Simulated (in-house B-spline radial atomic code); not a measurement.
**Og⁶⁵⁺: starting-point dependence of G0W0 and RPA**

Question: which mean-field start gives which removal energy for Og⁶⁵⁺, before and after G0W0?

Program: an in-house B-spline radial atomic code, version 1. Level of theory: RPA, second order, AC-SOSEX and G0W0 (contour deformation) on a scalar-relativistic mean field, all electrons; no spin-orbit coupling, Breit or QED terms, no two-electron picture change. These are calculated values, not measurements, unless marked.

## Step 1: The system

| Property | Result |
| --- | --- |
| element | oganesson (Z = 118) |
| charge | +65 |
| electrons | 53 |
| configuration | [Kr] 4d10 4f7 (taken from the isoelectronic series) |
| Hamiltonian | scalar-relativistic (spin-free one-electron X2C), finite nucleus |
| starts | Hartree-Fock, PBE, B3LYP, CAM-B3LYP |

The outer shells:

Og65+
```
[Kr] core
4d [↑↓][↑↓][↑↓][↑↓][↑↓]
4f [↑ ][↑ ][↑ ][↑ ][↑ ][↑ ][↑ ]
```

## Step 2: The run with the Hartree-Fock start

The run's settings:

```ini
Z = 118
electrons = 53.0
configuration = [Kr] 4d10 4f7
hamiltonian = x2c
method = hf
lmax = 9
rms_radius = 6.1351936736526005
spin_polarised = True
box_radius = 1.73
intervals = 59
```

Run with:

```
python run_gw.py task.json out
```

The settings of every run stand in task.json; they run in order.

Main fields of the result record, rounded:

```text
{
  "status": "converged",
  "energies [hartree]": {
    "mean_field": -51072.7209,
    "exx_total": -51072.7209,
    "exchange": -641.1383242,
    "rpa": -5.3715537,
    "rpa_summed": -5.2488003,
    "direct_second_order": -5.5773821,
    "second_order_exchange": 1.5849735,
    "sosex": 1.557222
  },
  "rpa_by_multipole [hartree]": [-1.26498, -1.83324, -0.829169, -0.568449, -0.320764, -0.21085, -0.115661, -0.0636203, -0.0277712, -0.0105699, -0.00307126, -0.000625205, -3.68522e-05],
  "polarisability [bohr^3: independent particles, RPA]": [0.0064439, 0.00540933],
  "gap [hartree]": 25.35028,
  "levels [hartree]": [
    {"name": "4f up", "occ": 1, "e": -164.1039, "sx": -9.385523, "vxc": -9.385523, "sc": 0.07142723, "z": 0.9968749, "qp": -164.0394, "tail": -0.006937528},
    {"name": "4d down", "occ": 1, "e": -184.058, "sx": -8.285611, "vxc": -8.285611, "sc": -0.01060013, "z": 0.9965914, "qp": -184.0743, "tail": -0.005667329},
    {"name": "4d up", "occ": 1, "e": -185.9102, "sx": -10.18841, "vxc": -10.18841, "sc": 0.4944487, "z": 0.940567, "qp": -185.4211, "tail": -0.005344293},
    {"name": "4f down", "occ": 0, "e": -158.7078, "sx": -3.939175, "vxc": -3.939175, "sc": -0.2348237, "z": 0.9969699, "qp": -158.9499, "tail": -0.007269387}
  ]
}
```

Wall time 3.7 s (1 thread, shared host).

In the record, exx_total is the Hartree-Fock functional on the start's orbitals, rpa_summed the RPA energy up to lmax and rpa the same with the tail beyond it, gap the smallest same-spin excitation energy of the start. For a level, e is the start's value, sx and sc the exchange and correlation self-energies, vxc the start's own term, z the quasi-particle weight, and qp = e + sx − vxc + sc + tail. Deeper levels of weight under 0.85 meet poles of the self-energy and are not shown.

The 4f↑ level moves from -4465.49 to -4463.74 eV (weight 1.00).

The largest part of the RPA energy comes from multipole 1 (35 % of the sum).

## Step 3: The run with the PBE start

The settings differ from step 2 so:

```diff
@@ -4,3 +4,3 @@
 hamiltonian = x2c
-method = hf
+method = pbe,pbe
 lmax = 9
```

Result record:

```text
{
  "status": "converged",
  "energies [hartree]": {
    "mean_field": -51090.18116,
    "exx_total": -51072.61695,
    "exchange": -641.1508844,
    "rpa": -5.5092881,
    "rpa_summed": -5.3856141,
    "direct_second_order": -5.7354926,
    "second_order_exchange": 1.624982,
    "sosex": 1.5944493
  },
  "rpa_by_multipole [hartree]": [-1.29989, -1.89138, -0.848315, -0.581087, -0.326503, -0.21463, -0.117113, -0.0642788, -0.028005, -0.0106477, -0.00309253, -0.000629261, -3.70979e-05],
  "polarisability [bohr^3: independent particles, RPA]": [0.0072023, 0.00591513],
  "gap [hartree]": 21.24868,
  "levels [hartree]": [
    {"name": "4f up", "occ": 1, "e": -161.8267, "sx": -9.386026, "vxc": -7.102027, "sc": 0.08568466, "z": 0.9963241, "qp": -164.032, "tail": -0.006988618},
    {"name": "4d down", "occ": 1, "e": -182.1674, "sx": -8.305481, "vxc": -6.405047, "sc": -0.004862325, "z": 0.9959851, "qp": -184.0784, "tail": -0.005705695},
    {"name": "4p down", "occ": 1, "e": -210.6429, "sx": -10.16975, "vxc": -6.955341, "sc": -0.05073607, "z": 0.9667037, "qp": -213.913, "tail": -0.00495226},
    {"name": "4f down", "occ": 0, "e": -160.9187, "sx": -3.970326, "vxc": -6.180756, "sc": -0.2495279, "z": 0.9964702, "qp": -158.9651, "tail": -0.007347206}
  ]
}
```

Run time: 3.8 s. Hardware: 1 thread, shared host.

Highest level 4f↑: -4403.53 eV in the start, -4463.54 eV after G0W0, weight 1.00.

## Step 4: The run with the B3LYP start

The settings differ from step 3 so:

```diff
@@ -4,3 +4,3 @@
 hamiltonian = x2c
-method = pbe,pbe
+method = b3lyp
 lmax = 9
```

Result record:

```text
{
  "status": "converged",
  "energies [hartree]": {
    "mean_field": -51087.01882,
    "exx_total": -51072.65533,
    "exchange": -641.1300563,
    "rpa": -5.4810661,
    "rpa_summed": -5.3575882,
    "direct_second_order": -5.7029084,
    "second_order_exchange": 1.6166258,
    "sosex": 1.5866929
  },
  "rpa_by_multipole [hartree]": [-1.29307, -1.8792, -0.844406, -0.578472, -0.325321, -0.213837, -0.11681, -0.06414, -0.0279555, -0.0106312, -0.00308795, -0.000628373, -3.7042e-05],
  "polarisability [bohr^3: independent particles, RPA]": [0.00703435, 0.00580576],
  "gap [hartree]": 22.05876,
  "levels [hartree]": [
    {"name": "4f up", "occ": 1, "e": -162.2902, "sx": -9.385879, "vxc": -7.566538, "sc": 0.08260261, "z": 0.9964469, "qp": -164.0339, "tail": -0.006978915},
    {"name": "4d down", "occ": 1, "e": -182.5543, "sx": -8.301868, "vxc": -6.790163, "sc": -0.006106221, "z": 0.996119, "qp": -184.0778, "tail": -0.005698193},
    {"name": "4p down", "occ": 1, "e": -211.2861, "sx": -10.16864, "vxc": -7.598294, "sc": -0.09695809, "z": 0.9577526, "qp": -213.9583, "tail": -0.004900009},
    {"name": "4f down", "occ": 0, "e": -160.4955, "sx": -3.964548, "vxc": -5.750318, "sc": -0.2466589, "z": 0.9965779, "qp": -158.9637, "tail": -0.007332501}
  ]
}
```

Wall time 3.7 s (1 thread, shared host).

The 4f↑ level moves from -4416.14 to -4463.59 eV (weight 1.00).

## Step 5: The run with the CAM-B3LYP start

The settings differ from step 4 so:

```diff
@@ -4,3 +4,3 @@
 hamiltonian = x2c
-method = b3lyp
+method = camb3lyp
 lmax = 9
```

Result record:

```text
{
  "status": "converged",
  "energies [hartree]": {
    "mean_field": -51089.91774,
    "exx_total": -51072.6495,
    "exchange": -641.1634175,
    "rpa": -5.4789155,
    "rpa_summed": -5.3554471,
    "direct_second_order": -5.700249,
    "second_order_exchange": 1.6159942,
    "sosex": 1.5861318
  },
  "rpa_by_multipole [hartree]": [-1.29283, -1.87793, -0.84413, -0.578272, -0.325247, -0.213776, -0.116792, -0.0641322, -0.0279532, -0.0106304, -0.00308774, -0.000628329, -3.7039e-05],
  "polarisability [bohr^3: independent particles, RPA]": [0.00700679, 0.00578762],
  "gap [hartree]": 22.19098,
  "levels [hartree]": [
    {"name": "4f up", "occ": 1, "e": -162.3505, "sx": -9.385941, "vxc": -7.627817, "sc": 0.08221756, "z": 0.9964627, "qp": -164.0334, "tail": -0.006978461},
    {"name": "4d down", "occ": 1, "e": -182.6175, "sx": -8.302057, "vxc": -6.854536, "sc": -0.006220641, "z": 0.9961379, "qp": -184.0769, "tail": -0.005697762},
    {"name": "4p down", "occ": 1, "e": -211.3397, "sx": -10.16884, "vxc": -7.653254, "sc": -0.1053448, "z": 0.9559107, "qp": -213.9655, "tail": -0.004890172},
    {"name": "4f down", "occ": 0, "e": -160.4265, "sx": -3.964816, "vxc": -5.68263, "sc": -0.2464335, "z": 0.9965926, "qp": -158.9624, "tail": -0.007332143}
  ]
}
```

Run time: 4 s. Hardware: 1 thread, shared host.

Highest level 4f↑: -4417.78 eV in the start, -4463.58 eV after G0W0, weight 1.00.

## Step 6: All runs in one table

```tsv
start	level	mean field (eV)	G0W0 (eV)	weight	RPA (hartree)	RPA+SOSEX (hartree)	α, direct RPA (bohr³)	time
Hartree-Fock	4f↑	-4465.49	-4463.74	0.997	-5.37155	-3.81433	0.005409	3.7 s
PBE	4f↑	-4403.53	-4463.54	0.996	-5.50929	-3.91484	0.005915	3.8 s
B3LYP	4f↑	-4416.14	-4463.59	0.996	-5.48107	-3.89437	0.005806	3.7 s
CAM-B3LYP	4f↑	-4417.78	-4463.58	0.996	-5.47892	-3.89278	0.005788	4 s
```

Times are single runs on a shared host.

## Step 7: Summary of results

| quantity | value |
| --- | --- |
| highest level, mean field (range over the runs) | -4465.49 to -4403.53 eV |
| highest level, G0W0 (range over the runs) | -4463.74 to -4463.54 eV |
| RPA correlation energy | -5.509 to -5.372 hartree |
| RPA+SOSEX | -3.9148 to -3.8143 hartree |

What this shows: Across the starts the mean-field level varies by 62.0 eV and the G0W0 level by 0.20 eV (0.32 % as much). Without exact exchange the level is bound too weakly, and G0W0 lowers it by 60 eV. The RPA energy is largest in size on PBE and smallest on Hartree-Fock, 2.5 % apart; over the runs it loosely follows the gap of the start, as smaller excitation energies give more correlation. Spin-orbit coupling, which splits the 4f shell strongly in so heavy an element, is left out.
